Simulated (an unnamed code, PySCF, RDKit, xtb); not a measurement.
**Isomers of SiH2Cl2O2, a sample narrowed down**

A sample of isomers of SiH2Cl2O2 is drawn. Aim: find which of them has the lowest free energy at 298.15 K, then its properties. The sample is small against all isomers, and the most stable one of this formula need not be in it. One structure proposed beforehand is put among the starts (marked given), to see whether the search confirms or beats it.

The funnel: GFN2-xTB relaxations, single points with a density functional, relaxations at PBE0-D4/def2-SVP, harmonic vibrations, and a last energy at a higher level. All values are calculated.

## (1) Candidates

Isomers were drawn by moving bonds and hydrogen atoms under normal valences; this is a sample, not all of them. O–O, O–halogen and N–halogen bonds and N–N–N chains are not drawn. That gives 1 candidate.

```
label          SMILES     spin
 c151  O[Si](O)(Cl)Cl  singlet
```

Candidates are built by distance geometry, with a force field where one applies, in up to four conformers (letters a to d).

## (2) Search with GFN2-xTB

All 2 starts are relaxed the same way. One of them, c151a (given structure), in full:

start.xyz

```xyz
7
c151a
Cl    -1.228800    -0.824100    -1.604400
Cl     0.897700     1.562400    -1.073600
O     -0.805500     0.381700     1.071600
O      1.110700    -1.162800     0.115000
Si    -0.007500    -0.062400    -0.258700
H     -1.665600     0.930700     0.852700
H      1.760200    -0.893400     0.851700
```

Run with:

```console
$ xtb start.xyz --gfn 2 --opt
```

The program printed, cut to the lines that bear on the results:

```text
* xtb version 6.7.1
[...]
          :  # basis functions                  40          :
[...]
          :  # electrons                        32          :
[...]
          :  Hamiltonian                  GFN2-xTB          :
[...]
          :  net charge                          0          :
          :  unpaired electrons                  0          :
[...]
   *** convergence criteria satisfied after 17 iterations ***
[...]
   *** GEOMETRY OPTIMIZATION CONVERGED AFTER 12 ITERATIONS ***
[...]
   *** convergence criteria satisfied after 3 iterations ***
[...]
         ::                     SUMMARY                     ::
         :::::::::::::::::::::::::::::::::::::::::::::::::::::
         :: total energy             -20.158328370185 Eh    ::
         :: gradient norm              0.000839014620 Eh/a0 ::
         :: HOMO-LUMO gap              7.807209790829 eV    ::
         ::.................................................::
         :: SCC energy               -20.237567026548 Eh    ::
         :: -> isotropic ES            0.071373292140 Eh    ::
         :: -> anisotropic ES         -0.001591558993 Eh    ::
         :: -> anisotropic XC         -0.002069448912 Eh    ::
         :: -> dispersion             -0.005634649263 Eh    ::
         :: repulsion energy           0.079238656364 Eh    ::
         :: add. restraining           0.000000000000 Eh    ::
         :: total charge               0.000000000000 e     ::
         :::::::::::::::::::::::::::::::::::::::::::::::::::::
[...]
        16        2.0000           -0.4347191             -11.8293 (HOMO)
        17                         -0.1478094              -4.0221 (LUMO)
[...]
     #   Z          covCN         q      C6AA      α(0)
     1  17          0.808    -0.189   104.978    15.674
     2  17          0.808    -0.232   106.372    15.777
     3   8          1.576    -0.445    21.791     6.299
     4   8          1.576    -0.432    21.523     6.260
     5  14          3.155     0.635   143.464    25.503
     6   1          0.809     0.329     0.640     1.257
     7   1          0.810     0.333     0.628     1.245
[...]
     #   Z sym  total        # sym  WBO       # sym  WBO       # sym  WBO
 ---------------------------------------------------------------------------
     1  17      1.258 --     5      1.085
     2  17      1.200 --     5      1.020
     3   8      2.214 --     5      1.181     6      0.873
     4   8      2.226 --     5      1.208     7      0.868
     5  14      4.514 --     4      1.208     3      1.181     1      1.085
                             2      1.020
     6   1      0.892 --     3      0.873
     7   1      0.889 --     4      0.868
 ---------------------------------------------------------------------------
[...]
molecular dipole:
                 x           y           z       tot (Debye)
 q only:       -0.108       0.171       0.954
   full:       -0.018       0.245       1.045       2.729
molecular quadrupole (traceless):
[...]
          | TOTAL ENERGY              -20.158328370185 Eh   |
          | GRADIENT NORM               0.000839014620 Eh/α |
          | HOMO-LUMO GAP               7.807209790829 eV   |
           -------------------------------------------------
[...]
```

## (3) The minima found

2 of the 2 relaxations converged; 1 ended on a minimum already found. 1 distinct structure remains:

```
label  start    SMILES after     spin  energy (kcal/mol)
c151a  given  O[Si](O)(Cl)Cl  singlet                0.0
```

## (4) Single points on the low minima

A choice of the minima (the low ones first, few conformers of a pattern, up to a cap) and the lowest that fell apart get a single point at r2SCAN-D4/def2-SVP on the tight-binding geometry, and one at HF/STO-3G for comparison. The lowest singlets are also tried as triplets at the same geometry (label ending in t). The first, c151a:

input.yaml

```yaml
crystal:
  periodic: [false, false, false]
  atoms:
    - symbol: Cl
      position_ang: [-1.145740, -0.957620, -1.671987]
    - symbol: Cl
      position_ang: [0.829929, 1.635576, -1.108331]
    - symbol: O
      position_ang: [-0.828754, 0.368735, 1.016992]
    - symbol: O
      position_ang: [1.120772, -1.094361, 0.111135]
    - symbol: Si
      position_ang: [-0.005354, -0.027453, -0.323393]
    - symbol: H
      position_ang: [-1.544697, 0.998928, 1.021206]
    - symbol: H
      position_ang: [1.635045, -0.991704, 0.908678]
basis:
  gaussian:
    orbitals: def2-SVP
magnetization:
  spin_polarized: false
hamiltonian:
  xc: r2scan
  dispersion: d4
scf:
  lower_state_search: off
output: {orbitals: {seedname: orbitals}}
```

Run with:

```console
$ dft run input.yaml --threads 2 --pin off --max-ram 5220MiB --events-out events.jsonl --progress --plain --runs-dir runs
```

The program printed, cut to the lines that bear on the results:

```text
Warning: RAYON_NUM_THREADS=2 ignored (pool sized by the plan → 2); use --threads N
Functional definition: r2SCAN
  name "r2SCAN"
[...]
988 factors; their error is unknown
[...]
mean field -37037.18706885 eV, -1361.0915200732 hartree, gradient 2.8e-6 eV, S^2 0.000000; 0 other end points of the search recorded, 0 dependent functions left out
reference -37037.18707590 eV, -1361.0915203323 hartree; 33, 33 occupied and 59, 59 virtual orbitals, 988 factors
Total energy: -37037.23693197 eV, -1361.0933525090 hartree
Checks for a lower state left out: stability, starts, cluster_reference, orbital_swaps, neighbouring_geometries, increment
```

Wall time 1.7 s (2 threads of Arm Neoverse V2, shared host).

Relative energies in kcal/mol, each column from its lowest structure that stays in one piece:

```
 label          SMILES     spin  GFN2-xTB  HF/STO-3G  r2SCAN-D4/def2-SVP
 c151a  O[Si](O)(Cl)Cl  singlet       0.0        0.0                 0.0
c151at  O[Si](O)(Cl)Cl  triplet         –          –               183.1
```

## (5) Refinement at PBE0-D4/def2-SVP

2 candidates are relaxed at PBE0-D4/def2-SVP (chosen among the lowest in one piece, with other spins of them). The first, c151a:

input.yaml

```yaml
crystal:
  periodic: [false, false, false]
  atoms:
    - {symbol: Cl, position_ang: [-1.145740, -0.957620, -1.671987]}
    - {symbol: Cl, position_ang: [0.829929, 1.635576, -1.108331]}
    - {symbol: O, position_ang: [-0.828754, 0.368735, 1.016992]}
    - {symbol: O, position_ang: [1.120772, -1.094361, 0.111135]}
    - {symbol: Si, position_ang: [-0.005354, -0.027453, -0.323393]}
    - {symbol: H, position_ang: [-1.544697, 0.998928, 1.021206]}
    - {symbol: H, position_ang: [1.635045, -0.991704, 0.908678]}
basis:
  gaussian:
    orbitals: def2-SVP
hamiltonian:
  xc: {name: PBE0}
  dispersion: d4
scf:
  lower_state_search: "off"
total_charge: 0
relax:
  f_tol: 0.003
```

Run with:

```console
$ dft run input.yaml --threads 2 --pin off --max-ram 5220MiB --events-out events.jsonl --progress --plain --runs-dir runs
```

The program printed, cut to the lines that bear on the results:

```text
Warning: RAYON_NUM_THREADS=2 ignored (pool sized by the plan → 2); use --threads N
[...]
Functional definition: PBE0
  name "PBE0"
[...]
901 factors; integrals over basis functions are off by at most 3.8e-4 eV
[...]
mean field -37025.50780094 eV, -1360.6623148941 hartree, gradient 2.5e-6 eV, S^2 0.000000; 0 other end points of the search recorded, 0 dependent functions left out
[...]
reference -37025.50782132 eV, -1360.6623156428 hartree; 33, 33 occupied and 59, 59 virtual orbitals, 901 factors
relax step   1: F+E_penalty+E_count = -37025.69457303 eV  Δ(F+E_penalty+E_count) = +0.000e0 eV  max|allowed force component| = 7.804e-1 eV/Å  Δτ_max = 0.0000 Å  (14 SCF iters, accepted)
[...]
relax step   4: F+E_penalty+E_count = -37025.76458664 eV  Δ(F+E_penalty+E_count) = -6.515e-3 eV  max|allowed force component| = 9.138e-2 eV/Å  Δτ_max = 0.0295 Å  (17 SCF iters, accepted)
[...]
relax step  12: F+E_penalty+E_count = -37025.76824722 eV  Δ(F+E_penalty+E_count) = -8.690e-7 eV  max|allowed force component| = 1.831e-3 eV/Å  Δτ_max = 0.0008 Å  (12 SCF iters, accepted)
Total energy: -37025.76826729 eV, -1360.6718868557 hartree
Atom 0 at    -1.156465    -0.952379    -1.729518 Å, force     0.000010     0.000448     0.000316 eV/Å
Atom 1 at     0.780080     1.651767    -1.102102 Å, force    -0.000347    -0.000150    -0.000214 eV/Å
Atom 2 at    -0.870732     0.321847     1.044937 Å, force    -0.000311    -0.000403     0.000300 eV/Å
Atom 3 at     1.149981    -1.137709     0.115460 Å, force     0.000640     0.000396     0.001831 eV/Å
Atom 4 at    -0.010121    -0.065571    -0.295632 Å, force     0.000304     0.000369    -0.000956 eV/Å
Atom 5 at    -1.473247     1.070313     0.998242 Å, force    -0.000023     0.000088    -0.000168 eV/Å
Atom 6 at     1.641705    -0.956167     0.922913 Å, force    -0.000274    -0.000750    -0.001109 eV/Å
Dipole moment:    -0.031167     0.257572     0.395181 e Å
Checks for a lower state left out: stability, starts, cluster_reference, orbital_swaps, neighbouring_geometries, increment
```

Wall time 16 s (2 threads of Arm Neoverse V2, shared host).

Energy change by step (eV): 0.0000, -0.0581, -0.0635, -0.0700, -0.0724, -0.0731, -0.0736, -0.0737, -0.0737, -0.0737, -0.0737, -0.0737.

After the run. Bond lengths: Cl1–Si5 2.039 Å, Cl2–Si5 2.055 Å, O3–Si5 1.639 Å, O4–Si5 1.632 Å, O3–H6 0.962 Å, O4–H7 0.963 Å. Angles: Cl1–Si5–Cl2 107.7°, Cl1–Si5–O3 112.5°, Cl1–Si5–O4 106.9°, Cl2–Si5–O3 109.0°, Cl2–Si5–O4 112.0°, O3–Si5–O4 108.8°, Si5–O3–H6 118.2°, Si5–O4–H7 116.8°.

## (6) Ranking at PBE0-D4/def2-SVP

```
 label     spin  r2SCAN-D4/def2-SVP (kcal/mol)  PBE0-D4/def2-SVP, relaxed (kcal/mol)  time                                    note
 c151a  singlet                            0.0                                   0.0  16 s                                        
c151at  triplet                          183.1                                 106.4  86 s  fell apart ([Cl].[OH][Si]([OH])[Cl] ‡)
```

‡ marks the bonded skeleton alone, with all bonds drawn single: no Lewis structure was assigned that passes a check against the bond lengths.

c151a: Bond lengths: Cl1–Si5 2.039 Å, Cl2–Si5 2.055 Å, O3–Si5 1.639 Å, O4–Si5 1.632 Å, O3–H6 0.962 Å, O4–H7 0.963 Å. Angles: Cl1–Si5–Cl2 107.7°, Cl1–Si5–O3 112.5°, Cl1–Si5–O4 106.9°, Cl2–Si5–O3 109.0°, Cl2–Si5–O4 112.0°, O3–Si5–O4 108.8°, Si5–O3–H6 118.2°, Si5–O4–H7 116.8°.

c151at: Bond lengths: Cl1–Si5 2.079 Å, O3–Si5 1.658 Å, O4–Si5 1.696 Å, O3–H6 0.963 Å, O4–H7 0.969 Å. Angles: Cl1–Si5–O3 111.7°, Cl1–Si5–O4 105.1°, O3–Si5–O4 102.1°, Si5–O3–H6 118.1°, Si5–O4–H7 113.3°. A long bond or contact: Cl2–Si5 2.940 Å.

## (7) Are they minima? Harmonic frequencies

The lowest few in one piece go on as finalists (c151at drops out). Harmonic vibrations at PBE0-D4/def2-SVP test each finalist and give the zero-point energy and the thermal terms. The first, c151a:

input.yaml

```yaml
crystal:
  periodic: [false, false, false]
  atoms:
    - {symbol: Cl, position_ang: [-1.156465, -0.952379, -1.729518]}
    - {symbol: Cl, position_ang: [0.780080, 1.651767, -1.102102]}
    - {symbol: O, position_ang: [-0.870732, 0.321847, 1.044937]}
    - {symbol: O, position_ang: [1.149981, -1.137709, 0.115460]}
    - {symbol: Si, position_ang: [-0.010121, -0.065571, -0.295632]}
    - {symbol: H, position_ang: [-1.473247, 1.070313, 0.998242]}
    - {symbol: H, position_ang: [1.641705, -0.956167, 0.922913]}
basis:
  gaussian:
    orbitals: def2-SVP
hamiltonian:
  xc: pbe0
  dispersion: d4
scf:
  lower_state_search: "off"
phonons: {}
```

Run with:

```console
$ dft run input.yaml --threads 2 --pin off --max-ram 5220MiB --events-out events.jsonl --progress --plain --runs-dir runs
```

The program printed, cut to the lines that bear on the results:

```text
Warning: RAYON_NUM_THREADS=2 ignored (pool sized by the plan → 2); use --threads N
[... 2 set-up lines as earlier in the session ...]
[...]
901 factors; integrals over basis functions are off by at most 3.9e-4 eV
[...]
mean field -37025.58283741 eV, -1360.6650724334 hartree, gradient 3.1e-6 eV, S^2 0.000000; 0 other end points of the search recorded, 0 dependent functions left out
[...]
reference -37025.58285754 eV, -1360.6650731730 hartree; 33, 33 occupied and 59, 59 virtual orbitals, 901 factors
[...]
901 factors; integrals over basis functions are off by at most 3.9e-4 eV
mean field -37025.58278982 eV, -1360.6650706846 hartree, gradient 2.6e-6 eV, S^2 0.000000; 0 other end points of the search recorded, 0 dependent functions left out
[...]
reference -37025.58280995 eV, -1360.6650714241 hartree; 33, 33 occupied and 59, 59 virtual orbitals, 901 factors
[...]
901 factors; integrals over basis functions are off by at most 3.9e-4 eV
[...]
Total energy: -37025.76826461 eV, -1360.6718867574 hartree
Atom 0 at    -1.156465    -0.952379    -1.729518 Å, force    -0.000051     0.000472     0.000355 eV/Å
Atom 1 at     0.780080     1.651767    -1.102102 Å, force    -0.000375    -0.000195    -0.000151 eV/Å
Atom 2 at    -0.870732     0.321847     1.044937 Å, force    -0.000282    -0.000472     0.000280 eV/Å
Atom 3 at     1.149981    -1.137709     0.115460 Å, force     0.000673     0.000326     0.001952 eV/Å
Atom 4 at    -0.010121    -0.065571    -0.295632 Å, force     0.000431     0.000429    -0.001112 eV/Å
Atom 5 at    -1.473247     1.070313     0.998242 Å, force    -0.000043     0.000106    -0.000154 eV/Å
Atom 6 at     1.641705    -0.956167     0.922913 Å, force    -0.000353    -0.000666    -0.001170 eV/Å
Dipole moment:    -0.031167     0.257572     0.395182 e Å
Vibrations: 119.33 159.94 196.97 261.73 275.92 300.60 328.05 509.54 621.00 796.24 798.38 923.48 1007.62 3925.96 3934.90 cm⁻¹, zero-point energy 0.877787 eV
Checks for a lower state left out: stability, starts, cluster_reference, orbital_swaps, neighbouring_geometries, increment
```

Wall time 46 s (2 threads of Arm Neoverse V2, shared host).

## (8) Zero-point energy and free-energy terms

At 298.15 K and 1 atm, ideal gas, rigid rotor and harmonic oscillator:

```
label          SMILES     spin  point group  lowest mode (cm⁻¹)  zero-point (kcal/mol)  G − E (kcal/mol)
c151a  O[Si](O)(Cl)Cl  singlet           C1                 119                   20.2              -0.2
```

Chiral structures get −RT ln 2 for their mirror image.

## (9) Energies at the top level

Single points at CCSD(T)/def2-SVP + MP2/def2-TZVPP - MP2/def2-SVP on the refined geometries decide the order.

c151a, CCSD(T)/def2-SVP:

Edit input.yaml of step 7 so:

```diff
@@ -13,7 +13,4 @@
     orbitals: def2-SVP
-hamiltonian:
-  xc: pbe0
-  dispersion: d4
-scf:
-  lower_state_search: "off"
-phonons: {}
+correlation:
+  method: ccsd_t
+  frozen_orbitals: {H: 0, Cl: 5, Si: 5, O: 1}
```

Run with:

```console
$ dft run input.yaml --threads 2 --pin off --max-ram 5220MiB --events-out events.jsonl --progress --plain --runs-dir runs
```

The program printed, cut to the lines that bear on the results:

```text
Warning: RAYON_NUM_THREADS=2 ignored (pool sized by the plan → 2); use --threads N
Functional definition: HF
  name "HF"
[...]
845 factors; integrals over basis functions are off by at most 6.8e-4 eV
[...]
mean field -36967.48446662 eV, -1358.5299966872 hartree, gradient 1.1e-6 eV, S^2 0.000000; 0 other end points of the search recorded, 0 dependent functions left out
17 core orbitals not correlated: weight in the atoms' cores, before any rotation towards them, 1.000 or more for the frozen orbitals, at most 0.000 for the correlated occupied ones
reference -36967.48446662 eV, -1358.5299966872 hartree; 16, 16 occupied and 59, 59 virtual orbitals, 845 factors
second order -19.72468260 eV of doubles, -0.00000000 eV of singles
cycle   1  -20.20042128 eV  change   -4.8e-1 eV  update   8.6e-2
[...]
cycle   8  -20.65497058 eV  change    1.8e-5 eV  update   2.2e-5
perturbative correction -0.43130667 eV, -0.0158502280 hartree
Total energy: -36988.57074387 eV, -1359.3049030836 hartree
```

It took 3.6 s on 2 threads of Arm Neoverse V2, shared host.

## (10) c151a at MP2/def2-TZVPP

Edit input.yaml of step 9 so:

```diff
@@ -12,5 +12,6 @@
   gaussian:
-    orbitals: def2-SVP
+    orbitals: def2-TZVPP
+total_charge: 0
 correlation:
-  method: ccsd_t
+  method: mp2
   frozen_orbitals: {H: 0, Cl: 5, Si: 5, O: 1}
```

Run with:

```console
$ dft run input.yaml --threads 2 --pin off --max-ram 5220MiB --events-out events.jsonl --progress --plain --runs-dir runs
```

The program printed:

```text
Warning: RAYON_NUM_THREADS=2 ignored (pool sized by the plan → 2); use --threads N
[... 2 set-up lines as earlier in the session ...]
  exchange = exact_x
  correlation = 0
1313 factors; integrals over basis functions are off by at most 1.1e-3 eV
mean field evaluation 1: about -36980.3127 eV, gradient 4.7e1 eV
mean field evaluation 2: about -36980.5997 eV, gradient 4.8e1 eV
mean field evaluation 4: about -36984.5373 eV, gradient 2.8e0 eV
mean field evaluation 8: about -36984.5874 eV, gradient 2.6e-1 eV
mean field -36984.58764595 eV, -1359.1585269346 hartree, gradient 3.5e-6 eV, S^2 0.000000; 0 other end points of the search recorded, 0 dependent functions left out
17 core orbitals not correlated: weight in the atoms' cores, before any rotation towards them, 1.000 or more for the frozen orbitals, at most 0.000 for the correlated occupied ones
reference -36984.58764595 eV, -1359.1585269346 hartree; 16, 16 occupied and 183, 183 virtual orbitals, 1313 factors
second order -26.37203581 eV of doubles, -0.00000000 eV of singles
Total energy: -37010.95968176 eV, -1360.1276813752 hartree
```

Run time: 3.6 s. Hardware: 2 threads of Arm Neoverse V2, shared host.

## (11) Putting it together

Energies in kcal/mol from c151a; G adds the thermal terms to the CCSD(T)/def2-SVP + MP2/def2-TZVPP - MP2/def2-SVP energy. The columns left of the relaxed level are at the tight-binding geometries.

```
label          SMILES     spin  GFN2-xTB  HF/STO-3G  r2SCAN-D4/def2-SVP  PBE0-D4/def2-SVP  HF/def2-SVP  MP2/def2-SVP  CCSD(T)/def2-SVP + MP2/def2-TZVPP - MP2/def2-SVP    G  share at equilibrium     T1
c151a  O[Si](O)(Cl)Cl  singlet       0.0        0.0                 0.0               0.0          0.0           0.0                                               0.0  0.0               100.0 %  0.010
```

Lowest found: c151a, `O[Si](O)(Cl)Cl`, a singlet of point group C1. Bond lengths: Cl1–Si5 2.039 Å, Cl2–Si5 2.055 Å, O3–Si5 1.639 Å, O4–Si5 1.632 Å, O3–H6 0.962 Å, O4–H7 0.963 Å. Angles: Cl1–Si5–Cl2 107.7°, Cl1–Si5–O3 112.5°, Cl1–Si5–O4 106.9°, Cl2–Si5–O3 109.0°, Cl2–Si5–O4 112.0°, O3–Si5–O4 108.8°, Si5–O3–H6 118.2°, Si5–O4–H7 116.8°.

```xyz
7

Cl   -1.1565   -0.9524   -1.7295
Cl    0.7801    1.6518   -1.1021
O    -0.8707    0.3218    1.0449
O     1.1500   -1.1377    0.1155
Si   -0.0101   -0.0656   -0.2956
H    -1.4732    1.0703    0.9982
H     1.6417   -0.9562    0.9229
```

## (12) Density, orbitals and dipole (PBE0/def2-TZVPD)

Edit input.yaml of step 10 so:

```diff
@@ -11,7 +11,5 @@
 basis:
-  gaussian:
-    orbitals: def2-TZVPP
+  gaussian: {orbitals: def2-TZVPD}
 total_charge: 0
-correlation:
-  method: mp2
-  frozen_orbitals: {H: 0, Cl: 5, Si: 5, O: 1}
+hamiltonian: {xc: pbe0}
+output: {forces: true, orbitals: {seedname: orbitals}}
```

Run with:

```console
$ dft run input.yaml --threads 2 --pin off --max-ram 5220MiB --events-out events.jsonl --progress --plain --runs-dir runs
```

The program printed, cut to the lines that bear on the results:

```text
Warning: RAYON_NUM_THREADS=2 ignored (pool sized by the plan → 2); use --threads N
[... 2 set-up lines as earlier in the session ...]
[...]
1382 factors; their error is unknown
[...]
mean field -37042.59543578 eV, -1361.2902738920 hartree, gradient 2.3e-5 eV, S^2 0.000000; 0 other end points of the search recorded, 0 dependent functions left out
[...]
reference -37042.59548827 eV, -1361.2902758210 hartree; 33, 33 occupied and 200, 200 virtual orbitals, 1382 factors
Total energy: -37042.59548827 eV, -1361.2902758210 hartree
Atom 0 at    -1.156465    -0.952379    -1.729518 Å, force     0.155101     0.098782     0.196930 eV/Å
Atom 1 at     0.780080     1.651767    -1.102102 Å, force    -0.088080    -0.209933     0.103148 eV/Å
Atom 2 at    -0.870732     0.321847     1.044937 Å, force     0.216851    -0.070113    -0.438528 eV/Å
Atom 3 at     1.149981    -1.137709     0.115460 Å, force    -0.359345     0.383639    -0.021190 eV/Å
Atom 4 at    -0.010121    -0.065571    -0.295632 Å, force     0.033143    -0.080349     0.285071 eV/Å
Atom 5 at    -1.473247     1.070313     0.998242 Å, force     0.098307    -0.101857    -0.015800 eV/Å
Atom 6 at     1.641705    -0.956167     0.922913 Å, force    -0.055976    -0.020168    -0.109630 eV/Å
Dipole moment:    -0.026948     0.227871     0.344655 e Å
```

It took 7.5 s on 2 threads of Arm Neoverse V2, shared host; peak memory 0.72 GiB.

(Part 1 of 2 ends here.)
